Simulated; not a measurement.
# Cs3W: a trial structure relaxed

Where does Cs3W go from the start given, anti-AlF3 type (R-3c, No. 167)?

Method: DFT PBE, scalar-relativistic, plane waves, PAW.

## (1) The system as given

It takes space group R-3c (No. 167, trigonal). The conventional cell has a = 7.704 Å, b = 7.704 Å, c = 19.447 Å, α = 90.00°, β = 90.00°, γ = 120.00°. Cs (site symmetry 2) is surrounded by 2 W at 2.81 Å. W (site symmetry -3) has 6 Cs at 2.81 Å as nearest neighbours.

Coordinates:

```
CELL_PARAMETERS angstrom
3.85196 2.22393 6.48241
-3.85196 2.22393 6.48241
0.00000 -4.44786 6.48241
ATOMIC_POSITIONS crystal
Cs 0.17750 0.32250 0.75000
Cs 0.75000 0.17750 0.32250
Cs 0.32250 0.75000 0.17750
Cs 0.82250 0.67750 0.25000
Cs 0.25000 0.82250 0.67750
Cs 0.67750 0.25000 0.82250
W 0.50000 0.50000 0.50000
W 0.00000 0.00000 0.00000
```

## (2) Probe: one point at the start

The input, input.yaml:

```yaml
crystal:
  lattice:
    - [3.8519623542, 2.223931502, 6.4824051622]
    - [-3.8519623542, 2.223931502, 6.4824051622]
    - [0.0, -4.4478630041, 6.4824051622]
  atoms:
    - { symbol: Cs, position: [0.1775, 0.3225, 0.75] }
    - { symbol: Cs, position: [0.75, 0.1775, 0.3225] }
    - { symbol: Cs, position: [0.3225, 0.75, 0.1775] }
    - { symbol: Cs, position: [0.8225, 0.6775, 0.25] }
    - { symbol: Cs, position: [0.25, 0.8225, 0.6775] }
    - { symbol: Cs, position: [0.6775, 0.25, 0.8225] }
    - { symbol: W, position: [0.5, 0.5, 0.5] }
    - { symbol: W, position: [0.0, 0.0, 0.0] }
basis:
  ecutwfc: 420
kpoints:
  mp_grid: { grid: [3, 3, 3] }
hamiltonian:
  xc: pbe
scf:
  occupations: { method: gaussian, width: 0.1 }
  lower_state_search: "off"
output:
  forces: true
  stress: true
  eigenvalues: true
```

Run with:

```console
dft run input.yaml --threads 1 --pin off --max-ram 2560MiB --backend cpu --events-out ev --progress --plain --runs-dir out
```

The program printed, shortened:

```text
[...]
SCF converged after 9 iterations
Free energy (F): -54776.708957 eV
[...]
E sigma→0 (E₀):  -54776.690515 eV
Entropy (-TS):   -0.036884 eV (-4.611 meV/atom)
Fermi energy:    8.316268 eV
[...]
--- Forces (eV/Å), atoms counted from 1 ---
  atom   1  Cs    -0.27781001    -0.00000000    -0.00000000
  atom   2  Cs     0.13890501    -0.24059053    -0.00000000
  atom   3  Cs     0.13890501     0.24059053     0.00000000
  atom   4  Cs     0.27781001    -0.00000000     0.00000000
  atom   5  Cs    -0.13890501     0.24059053     0.00000000
  atom   6  Cs    -0.13890501    -0.24059053    -0.00000000
  atom   7  W      0.00000000     0.00000000     0.00000000
  atom   8  W      0.00000000     0.00000000     0.00000000
[...]
--- Stress (GPa, compression-positive) ---
        6.127185       0.000000       0.000000
        0.000000       6.127185      -0.000000
        0.000000      -0.000000       6.389853
  P = ⅓ Tr σ = 6.2147 GPa (62.147 kbar)
--- Band table (eV; the first three rows and the last of 6) ---
[...]
```

It took 8.8 s on 1 thread of Arm Neoverse V2, shared host; peak memory 0.56 GiB.

The probe gives pressure 6.2 GPa, largest force 0.28 eV/Å, gap on this mesh none (metal). Stress or forces are large, so a loose relaxation on a coarse mesh comes first.

## (3) Rough relaxation on the coarse mesh

input.yaml, as its differences from that of step 2:

```diff
@@ -27 +27,6 @@
   eigenvalues: true
+relax:
+  adjacent_minimum: "off"
+  f_tol: 0.04
+  max_steps: 70
+  cell: { stress_tol: 0.4 }
```

Run with:

```console
dft run input.yaml --threads 1 --pin off --max-ram 2560MiB --backend cpu --events-out ev --progress --plain --runs-dir out
```

The program printed:

```text
Warning: RAYON_NUM_THREADS=1 ignored (pool sized by the plan → 1); use --threads N
Engine: dft, aarch64-unknown-linux-gnu
Pseudopotentials: kind: paw
Pseudopotential: Cs, paw, valence charge 9, recommended cutoff 420 eV (normal), Cs.paw
Pseudopotential: W, paw, valence charge 14, recommended cutoff 420 eV (normal), W.paw
Functional definition: PBE
  parameter kappa = 0.804
  parameter beta = 0.06672455060314922
  exchange = pbe_x(kappa = kappa, mu = beta*pi^2/3)
  correlation = pbe_c(beta = beta)
Crystal: 8 atoms, lattice volume = 333.189 Å³
Basis set: ecut = 420 eV, 6489 PW (Γ), exchange–correlation on 108×108×108 points (8 copies of the dense FFT grid, shifted against one another)
Bands: 50, of which v1, the nominal top of the filled ones, is band 41 counted from 1 (40 counted from 0)
Symmetry: 12 space group operations
Space group: R-3c (ITA 167), of the structure as read, at distance tolerance 6.9e-5 Å
k-points: 6 of 27
Non-local potential: Cs, projectors of the file, l = 0: 3, l = 1: 2, l = 2: 2, l = 3: 2
Non-local potential: W, projectors of the file, l = 0: 3, l = 1: 2, l = 2: 2, l = 3: 1
PAW form: soft (Blöchl's): semilocal exchange-correlation on the pseudo side does not see the compensation charge
PAW one-centre angular grid: Cs, 194 points (default); XC on 64 Gauss nodes
PAW one-centre angular grid: W, 590 points (default); XC on 64 Gauss nodes
Initial density: superposition of atomic densities (neutral atoms: chi_scale 0, normalization atom), corrected by the library's trained network
Initial wavefunctions: pseudopotential atomic-orbital guess
Functional: x = pbe(κ = 0.804, μ = 0.2195149727645171), c = pbe(β = 0.06672455060314922)
SCF iter   1: F=—  HF=-54780.552647 eV  |F-HF|=—  |Δ(HF+E_count)|=         —  Δρ=5.26e-2  dr2=3.73e1  ethr=1.77e-3  ⟨swp⟩=9.5  Hψ=1512  notcnv=0
preconditioner: auto → LDOS  [metal: Δε(μ)=0.037 eV  Ē_g=8.363 eV  σ=0.100 eV  W_gap=0.20  n_scr=58 (ndim 8)  ℏωp=14.9 eV  f_vac=0.138  D(μ)=10.89/eV (n_scr^D=64)  β→1.0]
SCF iter   2: F=—  HF=-54776.677216 eV  |F-HF|=—  |Δ(HF+E_count)|=    3.88e0  Δρ=1.61e-2  dr2=7.40e-1  ethr=1.77e-3  ⟨swp⟩=4.0  Hψ=780  notcnv=0  defer=10
SCF iter   3: F=—  HF=-54776.723508 eV  |F-HF|=—  |Δ(HF+E_count)|=   4.63e-2  Δρ=5.61e-3  dr2=1.59e-1  ethr=9.02e-4  ⟨swp⟩=3.0  Hψ=578  notcnv=0  defer=10
SCF iter   4: F=—  HF=-54776.709371 eV  |F-HF|=—  |Δ(HF+E_count)|=   1.41e-2  Δρ=1.40e-3  dr2=1.27e-2  ethr=1.94e-4  ⟨swp⟩=3.0  Hψ=569  notcnv=0  defer=10
SCF iter   5: F=—  HF=-54776.708927 eV  |F-HF|=—  |Δ(HF+E_count)|=   4.44e-4  Δρ=2.97e-4  dr2=3.63e-4  ethr=1.55e-5  ⟨swp⟩=3.0  Hψ=458  notcnv=0  defer=10
SCF iter   6: F=—  HF=-54776.709011 eV  |F-HF|=—  |Δ(HF+E_count)|=   8.42e-5  Δρ=7.58e-5  dr2=3.38e-5  ethr=4.43e-7  ⟨swp⟩=2.0  Hψ=536  notcnv=0  defer=10
SCF iter   7: F=—  HF=-54776.708954 eV  |F-HF|=—  |Δ(HF+E_count)|=   5.73e-5  Δρ=3.34e-5  dr2=1.35e-5  ethr=4.13e-8  ⟨swp⟩=2.0  Hψ=444  notcnv=0  defer=10
SCF iter   8: F=—  HF=-54776.708957 eV  |F-HF|=—  |Δ(HF+E_count)|=   2.94e-6  Δρ=7.45e-6  dr2=8.17e-7  ethr=1.65e-8  ⟨swp⟩=2.0  Hψ=340  notcnv=0  defer=10
SCF iter   9: F=-54776.708957 eV  HF=-54776.708957 eV  |F-HF|=1.05e-8  |Δ(HF+E_count)|=  1.46e-11  Δρ=2.64e-6  dr2=3.18e-8  ethr=1.22e-10  ⟨swp⟩=15.7  Hψ=1532  notcnv=0
SCF 1 converged in 9 iterations: F = -54776.708957 eV  dr2 = 3.18e-8
relax step   1: F+E_penalty+E_count = -54776.70895698 eV  Δ(F+E_penalty+E_count) = +0.000e0 eV  max|allowed force component| = 2.778e-1 eV/Å  Δτ_max = 0.0000 Å  P = +6.215 GPa  Ω = 333.189 Å³  (9 SCF iters, dr2 threshold 1.00e-7 eV, accepted)
Crystal: 8 atoms, lattice volume = 381.835 Å³
Basis set: ecut = 420 eV, 7517 PW (Γ), exchange–correlation on 108×108×108 points (8 copies of the dense FFT grid, shifted against one another)
Initial density: handed on by an earlier stage of this run
Initial wavefunctions: those handed on with the density
SCF iter   1: F=—  HF=-54778.335171 eV  |F-HF|=—  |Δ(HF+E_count)|=         —  Δρ=1.52e-2  dr2=3.44e0  ethr=3.10e-3  ⟨swp⟩=8.7  Hψ=1360  notcnv=0
preconditioner: auto → LDOS  [metal: Δε(μ)=0.065 eV  Ē_g=8.016 eV  σ=0.100 eV  W_gap=0.35  n_scr=58 (ndim 8)  ℏωp=14.0 eV  f_vac=0.154  D(μ)=11.19/eV (n_scr^D=64)  β→1.0]
SCF iter   2: F=—  HF=-54777.982559 eV  |F-HF|=—  |Δ(HF+E_count)|=   3.53e-1  Δρ=4.22e-3  dr2=5.68e-2  ethr=3.10e-3  ⟨swp⟩=2.2  Hψ=426  notcnv=0  defer=6
SCF iter   3: F=—  HF=-54777.998439 eV  |F-HF|=—  |Δ(HF+E_count)|=   1.59e-2  Δρ=2.10e-3  dr2=4.56e-2  ethr=6.93e-5  ⟨swp⟩=2.0  Hψ=519  notcnv=0  defer=11
SCF iter   4: F=—  HF=-54777.993714 eV  |F-HF|=—  |Δ(HF+E_count)|=   4.72e-3  Δρ=4.78e-4  dr2=1.04e-3  ethr=5.57e-5  ⟨swp⟩=2.0  Hψ=334  notcnv=0  defer=11
SCF iter   5: F=—  HF=-54777.993730 eV  |F-HF|=—  |Δ(HF+E_count)|=   1.58e-5  Δρ=9.78e-5  dr2=9.08e-5  ethr=1.27e-6  ⟨swp⟩=2.2  Hψ=469  notcnv=0  defer=11
SCF iter   6: F=—  HF=-54777.993694 eV  |F-HF|=—  |Δ(HF+E_count)|=   3.56e-5  Δρ=6.64e-5  dr2=3.86e-5  ethr=1.11e-7  ⟨swp⟩=3.0  Hψ=607  notcnv=0  defer=11
SCF iter   7: F=—  HF=-54777.993696 eV  |F-HF|=—  |Δ(HF+E_count)|=   1.98e-6  Δρ=1.77e-5  dr2=1.53e-6  ethr=4.70e-8  ⟨swp⟩=3.0  Hψ=567  notcnv=0  defer=11
SCF iter   8: F=-54777.993697 eV  HF=-54777.993697 eV  |F-HF|=6.23e-8  |Δ(HF+E_count)|=   3.26e-7  Δρ=3.37e-6  dr2=6.92e-8  ethr=9.76e-10  ⟨swp⟩=13.8  Hψ=1517  notcnv=0
SCF 2 converged in 8 iterations: F = -54777.993697 eV  dr2 = 6.92e-8
relax step   2: F+E_penalty+E_count = -54777.99369682 eV  Δ(F+E_penalty+E_count) = -1.285e0 eV  max|allowed force component| = 9.145e-2 eV/Å  Δτ_max = 0.0273 Å  P = +2.644 GPa  Ω = 381.835 Å³  energy of the carried Pulay correction = -1.462e-3 eV  (8 SCF iters, dr2 threshold 8.00e-7 eV, accepted)
Crystal: 8 atoms, lattice volume = 431.838 Å³
Basis set: ecut = 420 eV, 8429 PW (Γ), exchange–correlation on 108×108×108 points (8 copies of the dense FFT grid, shifted against one another)
iter 1 solved again at ethr=9.54e-4 eV; its pass at ethr=3.10e-3 eV (dr2=7.83e-1 eV) is discarded
SCF iter   1: F=—  HF=-54778.663324 eV  |F-HF|=—  |Δ(HF+E_count)|=         —  Δρ=7.56e-3  dr2=7.76e-1  ethr=9.54e-4  ⟨swp⟩=1.3  Hψ=1578  notcnv=0
preconditioner: auto → LDOS  [metal: Δε(μ)=0.035 eV  Ē_g=7.819 eV  σ=0.100 eV  W_gap=0.19  n_scr=58 (ndim 8)  ℏωp=13.1 eV  f_vac=0.207  D(μ)=14.27/eV (n_scr^D=112)  β→1.0]
SCF iter   2: F=—  HF=-54778.572780 eV  |F-HF|=—  |Δ(HF+E_count)|=   9.05e-2  Δρ=3.51e-3  dr2=1.03e-1  ethr=9.46e-4  ⟨swp⟩=2.0  Hψ=337  notcnv=0
SCF iter   3: F=—  HF=-54778.576912 eV  |F-HF|=—  |Δ(HF+E_count)|=   4.13e-3  Δρ=1.32e-3  dr2=1.13e-2  ethr=1.26e-4  ⟨swp⟩=2.8  Hψ=494  notcnv=0
SCF iter   4: F=—  HF=-54778.575377 eV  |F-HF|=—  |Δ(HF+E_count)|=   1.54e-3  Δρ=3.91e-4  dr2=9.98e-4  ethr=1.37e-5  ⟨swp⟩=2.3  Hψ=483  notcnv=0
SCF iter   5: F=—  HF=-54778.575327 eV  |F-HF|=—  |Δ(HF+E_count)|=   5.03e-5  Δρ=7.59e-5  dr2=4.33e-5  ethr=1.22e-6  ⟨swp⟩=2.0  Hψ=539  notcnv=0
SCF iter   6: F=—  HF=-54778.575258 eV  |F-HF|=—  |Δ(HF+E_count)|=   6.91e-5  Δρ=2.45e-5  dr2=3.43e-6  ethr=5.28e-8  ⟨swp⟩=3.0  Hψ=566  notcnv=0
SCF iter   7: F=—  HF=-54778.575260 eV  |F-HF|=—  |Δ(HF+E_count)|=   2.22e-6  Δρ=1.34e-5  dr2=8.36e-7  ethr=9.76e-10  ⟨swp⟩=11.8  Hψ=1546  notcnv=0
SCF iter   8: F=-54778.575260 eV  HF=-54778.575260 eV  |F-HF|=3.24e-8  |Δ(HF+E_count)|=   1.72e-7  Δρ=3.57e-6  dr2=1.25e-7  ethr=9.76e-10  ⟨swp⟩=5.8  Hψ=1179  notcnv=0
SCF 3 converged in 8 iterations: F = -54778.575260 eV  dr2 = 1.25e-7
relax step   3: F+E_penalty+E_count = -54778.57526015 eV  Δ(F+E_penalty+E_count) = -5.816e-1 eV  max|allowed force component| = 7.581e-2 eV/Å  Δτ_max = 0.0477 Å  P = +1.352 GPa  Ω = 431.838 Å³  energy of the carried Pulay correction = -2.772e-3 eV  (8 SCF iters, dr2 threshold 8.00e-7 eV, accepted)
[... 12 lines left out ...]
relax step   4: F+E_penalty+E_count = -54778.86250150 eV  Δ(F+E_penalty+E_count) = -2.872e-1 eV  max|allowed force component| = 3.526e-2 eV/Å  Δτ_max = 0.1667 Å  P = +0.238 GPa  Ω = 478.324 Å³  energy of the carried Pulay correction = -3.848e-3 eV  (8 SCF iters, dr2 threshold 8.00e-7 eV, accepted)
[... 15 lines left out ...]
relax step   5: F+E_penalty+E_count = -54778.90266319 eV  Δ(F+E_penalty+E_count) = -4.016e-2 eV  max|allowed force component| = 1.681e-2 eV/Å  Δτ_max = 0.1528 Å  P = -0.020 GPa  Ω = 489.636 Å³  energy of the carried Pulay correction = -4.092e-3 eV  (10 SCF iters, accepted)
[... 15 lines left out ...]
relax step   6: F+E_penalty+E_count = -54778.90504296 eV  Δ(F+E_penalty+E_count) = -2.380e-3 eV  max|allowed force component| = 2.120e-2 eV/Å  Δτ_max = 0.1543 Å  P = -0.199 GPa  Ω = 489.329 Å³  energy of the carried Pulay correction = -4.086e-3 eV  (10 SCF iters, accepted)
[... 14 lines left out ...]
relax step   7: F+E_penalty+E_count = -54778.91305051 eV  Δ(F+E_penalty+E_count) = -8.008e-3 eV  max|allowed force component| = 3.339e-4 eV/Å  Δτ_max = 0.0501 Å  P = -0.085 GPa  Ω = 484.985 Å³  energy of the carried Pulay correction = -3.993e-3 eV  (9 SCF iters, accepted)
Basis set: ecut = 420 eV, 9457 PW (Γ), exchange–correlation on 128×128×128 points (8 copies of the dense FFT grid, shifted against one another)
Initial wavefunctions: pseudopotential atomic-orbital guess (no wavefunctions were taken with the density)
iter 1 solved again at ethr=1.36e-6 eV; its pass at ethr=3.10e-3 eV (dr2=1.11e-3 eV) is discarded
SCF iter   1: F=—  HF=-54778.940583 eV  |F-HF|=—  |Δ(HF+E_count)|=         —  Δρ=3.78e-4  dr2=1.70e-4  ethr=1.36e-6  ⟨swp⟩=4.0  Hψ=2105  notcnv=0
preconditioner: auto → LDOS  [metal: Δε(μ)=0.025 eV  Ē_g=7.494 eV  σ=0.100 eV  W_gap=0.14  n_scr=64 (ndim 8)  ℏωp=12.4 eV  f_vac=0.135  D(μ)=17.89/eV (n_scr^D=144)  β→1.0]
SCF iter   2: F=—  HF=-54778.942970 eV  |F-HF|=—  |Δ(HF+E_count)|=   2.39e-3  Δρ=7.61e-5  dr2=3.37e-5  ethr=2.07e-7  ⟨swp⟩=2.0  Hψ=550  notcnv=0
SCF iter   3: F=—  HF=-54778.942968 eV  |F-HF|=—  |Δ(HF+E_count)|=   1.56e-6  Δρ=3.08e-5  dr2=4.32e-6  ethr=4.11e-8  ⟨swp⟩=2.0  Hψ=546  notcnv=0
SCF iter   4: F=—  HF=-54778.943208 eV  |F-HF|=—  |Δ(HF+E_count)|=   2.40e-4  Δρ=9.19e-6  dr2=4.50e-7  ethr=5.27e-9  ⟨swp⟩=2.0  Hψ=339  notcnv=0
SCF iter   5: F=—  HF=-54778.943208 eV  |F-HF|=—  |Δ(HF+E_count)|=   8.78e-9  Δρ=1.71e-6  dr2=1.83e-8  ethr=5.49e-10  ⟨swp⟩=2.0  Hψ=330  notcnv=0
SCF iter   6: F=—  HF=-54778.943208 eV  |F-HF|=—  |Δ(HF+E_count)|=   1.09e-8  Δρ=6.24e-7  dr2=6.79e-9  ethr=6.24e-12  ⟨swp⟩=10.2  Hψ=1240  notcnv=0
SCF iter   7: F=-54778.943208 eV  HF=-54778.943208 eV  |F-HF|=2.16e-9  |Δ(HF+E_count)|=  8.29e-10  Δρ=4.11e-7  dr2=3.01e-9  ethr=6.24e-12  ⟨swp⟩=4.0  Hψ=969  notcnv=0
SCF 8 converged in 7 iterations: F = -54778.943208 eV  dr2 = 3.01e-9
relax step   8: F+E_penalty+E_count = -54778.94320811 eV  Δ(F+E_penalty+E_count) = -3.016e-2 eV  max|allowed force component| = 3.372e-4 eV/Å  Δτ_max = 0.0000 Å  P = +0.033 GPa  Ω = 484.985 Å³  stress off target by 1.60e-1 GPa  SCF on the basis re-selected at this cell (its energy is not comparable with the rows above)  (7 SCF iters)
basis re-selected at this cell: Δ(F+E_penalty+E_count) = -3.016e-2 eV, ΔP = +0.118 GPa vs the last step (what re-selecting the basis moved, of the pressure what is left beyond the Pulay correction that the steps carried, after the strain that the cell walked since its last selection, with what the two solves' SCF thresholds leave and, on support functions, any second-order correction that the steps lacked; it is no measure of the basis error at this ecutwfc). The dense FFT grid was sized anew with the basis: this SCF ran on 64×64×64 points, the steps before it on 54×54×54, so part of this shift can come from that change (see relax.cell in the input reference). This SCF's stress stands 1.60e-1 GPa from its target on what of the cell is left free (relax.cell.stress_tol is 4.00e-1 GPa) and its largest allowed force component is 3.37e-4 eV/Å (relax.f_tol is 4.00e-2 eV/Å): within both
SCF converged after 7 iterations
Free energy (F): -54778.943208 eV
Harris-Foulkes:  -54778.943208 eV  (|F-HF|=2.16e-9)
Internal energy: -54778.853852 eV  (E = F + TS)
E sigma→0 (E₀):  -54778.898530 eV
Entropy (-TS):   -0.089357 eV (-11.170 meV/atom)
Fermi energy:    5.010269 eV
--- Per-component energies (eV) ---
  E_band       = -968.138043
  E_kinetic    = 1747.285734
  E_local      = -5883.756704  (includes V_loc(G=0)·N_el)
  E_nonlocal   = 197.011719
  E_hartree    = 2284.995245
  E_xc         = -1568.665382
  E_vxc        = -1222.590007  (∫ρ·V_xc dr)
  E_paw        = -47527.632342  (= ΣΔE_a)
  E_vpaw       = -376.083506  (= ΣTr[D̂ρ^β])
  E_aug_tail   = -0.000132  (compensation charges beyond the density's cutoff)
  E_ewald      = -4028.091990
  E_smearing   = -0.089357  (= −TS)
  E_closure    = 0.000000  (closes the sum)
  Σ components = -54778.943208   (vs F -54778.943208, Δ=0.00e0)
--- Forces (eV/Å), atoms counted from 1 ---
  atom   1  Cs     0.00033719     0.00000000    -0.00000000
  atom   2  Cs    -0.00016859     0.00029201     0.00000000
  atom   3  Cs    -0.00016859    -0.00029201    -0.00000000
  atom   4  Cs    -0.00033719    -0.00000000     0.00000000
  atom   5  Cs     0.00016859    -0.00029201    -0.00000000
  atom   6  Cs     0.00016859     0.00029201     0.00000000
  atom   7  W      0.00000000     0.00000000     0.00000000
  atom   8  W      0.00000000     0.00000000     0.00000000
  max |Σ_I F_I| component: 4.88e-19 eV/Å
--- Stress (GPa, compression-positive) ---
       -0.030716      -0.000000       0.000000
       -0.000000      -0.030716      -0.000000
        0.000000      -0.000000       0.159915
  P = ⅓ Tr σ = 0.0328 GPa (0.328 kbar)
--- Band table (eV; the first three rows and the last of 6) ---
  k-point 0: bands = ["-68.3029", "-68.3029", "-32.5794", "-32.5794", "-32.5793", "-32.5793", "-32.5508", "-32.5507", "-17.8264", "-17.7766", "-17.7766", "-17.7758", "-17.7706", "-17.7706", "-5.1932", "-4.9382", "-4.9078", "-4.9078", "-4.8993", "-4.8993", "-4.8489", "-4.7286", "-4.6642", "-4.6300", "-4.6300", "-4.6295", "-4.6295", "-4.5746", "-4.5746", "-4.4923", "-4.4923", "-4.4709", "2.3888", "4.5140", "4.5140", "4.5523", "4.5526", "4.6728", "4.6728", "5.0285", "5.0926", "5.1960", "5.1960", "5.3094", "5.7964", "5.7964", "5.8208", "5.8208", "6.0784", "6.8809"]
  k-point 1: bands = ["-68.3029", "-68.3029", "-32.5794", "-32.5794", "-32.5793", "-32.5793", "-32.5508", "-32.5507", "-17.8138", "-17.7891", "-17.7761", "-17.7749", "-17.7718", "-17.7711", "-5.1217", "-4.9890", "-4.9319", "-4.9134", "-4.8705", "-4.7780", "-4.7473", "-4.7338", "-4.7284", "-4.6756", "-4.6404", "-4.6380", "-4.6228", "-4.5908", "-4.5669", "-4.5576", "-4.5252", "-4.5105", "2.8541", "3.8587", "4.6064", "4.6283", "4.6417", "4.7005", "4.7432", "4.8393", "4.8934", "4.9887", "5.0782", "5.3326", "5.5065", "5.7308", "6.0503", "6.1976", "6.2119", "6.7363"]
  k-point 2: bands = ["-68.3029", "-68.3029", "-32.5794", "-32.5794", "-32.5794", "-32.5793", "-32.5508", "-32.5507", "-17.8113", "-17.7808", "-17.7799", "-17.7783", "-17.7782", "-17.7684", "-5.1082", "-4.9477", "-4.9316", "-4.8955", "-4.8611", "-4.7848", "-4.7449", "-4.7205", "-4.7118", "-4.7056", "-4.6708", "-4.6302", "-4.6184", "-4.6180", "-4.5932", "-4.5703", "-4.5277", "-4.5135", "2.8769", "3.8058", "4.5491", "4.5575", "4.6201", "4.6896", "4.7856", "4.8475", "5.0604", "5.1494", "5.1724", "5.4687", "5.6312", "5.7998", "5.8609", "6.0158", "6.2026", "6.7519"]
  k-point 5: bands = ["-68.3029", "-68.3029", "-32.5794", "-32.5794", "-32.5793", "-32.5793", "-32.5507", "-32.5507", "-17.7984", "-17.7968", "-17.7818", "-17.7782", "-17.7722", "-17.7696", "-5.0342", "-5.0021", "-4.8705", "-4.8546", "-4.8342", "-4.8213", "-4.7825", "-4.7605", "-4.7338", "-4.6836", "-4.6489", "-4.6233", "-4.6213", "-4.6109", "-4.5881", "-4.5870", "-4.5638", "-4.5496", "3.3213", "3.3594", "4.5712", "4.6201", "4.6415", "4.7117", "4.7970", "4.8544", "5.0141", "5.0161", "5.2033", "5.3954", "5.5237", "5.6615", "5.8255", "6.2458", "6.5136", "6.8320"]
--- Relaxed structure (7 steps of the walk, 7 accepted, 1 SCFs on fresh bases) ---
  F+E_penalty+E_count = -54778.94320811 eV   max|allowed force component| = 3.372e-4 eV/Å   (the final SCF, on the basis selected at the relaxed cell)
  cell:  # Å, volume = 484.9854 Å³
    - [4.298214462732081, 2.4815752770736252, 7.578127538776666]
    - [-4.298214462732081, 2.4815752770736252, 7.578127538776666]
    - [-8.263163454408293e-34, -4.963150554205703, 7.578127538757526]
  atoms:
    - { symbol: Cs, position: [0.12513978193173297, 0.37486021806826697, 0.75] }
    - { symbol: Cs, position: [0.7500000000000001, 0.12513978193173325, 0.37486021806826697] }
    - { symbol: Cs, position: [0.3748602180682669, 0.75, 0.12513978193173297] }
    - { symbol: Cs, position: [0.874860218068267, 0.625139781931733, 0.25000000000000006] }
    - { symbol: Cs, position: [0.2500000000000001, 0.874860218068267, 0.625139781931733] }
    - { symbol: Cs, position: [0.6251397819317333, 0.2500000000000002, 0.8748602180682672] }
    - { symbol: W, position: [0.5, 0.5, 0.49999999999999994] }
    - { symbol: W, position: [-3.015308555627813e-19, -1.2585203189959619e-18, 1.5600511745667656e-18] }
```

Run time: 74 s. Hardware: 1 thread of Arm Neoverse V2, shared host; peak memory 0.73 GiB.

Relaxation path:

```
step  E - E(step 1) (eV/cell)  largest force component (eV/Å)  pressure (GPa)  volume (Å³)
   1                   0.0000                          0.2778            6.21       333.19
   2                  -1.2847                          0.0915            2.64       381.83
   3                  -1.8663                          0.0758            1.35       431.84
   4                  -2.1535                          0.0353            0.24       478.32
   5                  -2.1937                          0.0168           -0.02       489.64
   6                  -2.1961                          0.0212           -0.20       489.33
   7                  -2.2041                          0.0003           -0.08       484.99
   8                  -2.2343                          0.0003            0.03       484.99
```

Step 1 is the start. Step 8 repeats the geometry before it on a plane-wave basis chosen anew for that cell, so its energy need not be comparable with the rows above.

Lengths and angles in the start's conventional setting:

|  | before | after | change |
| --- | --- | --- | --- |
| a (Å) | 7.704 | 8.596 | +11.6 % |
| b (Å) | 7.704 | 8.596 | +11.6 % |
| c (Å) | 19.447 | 22.734 | +16.9 % |
| volume (Å³/atom) | 41.65 | 60.62 | +45.6 % |
| shortest distance (Å) | 2.808 | 3.301 | +17.6 % |
| space group (0.01 Å) | R-3c | R-3c | same |

The run keeps the 12 symmetry operations of the start, so it could not have lowered the symmetry.

(Continued in part 2 of 2.)
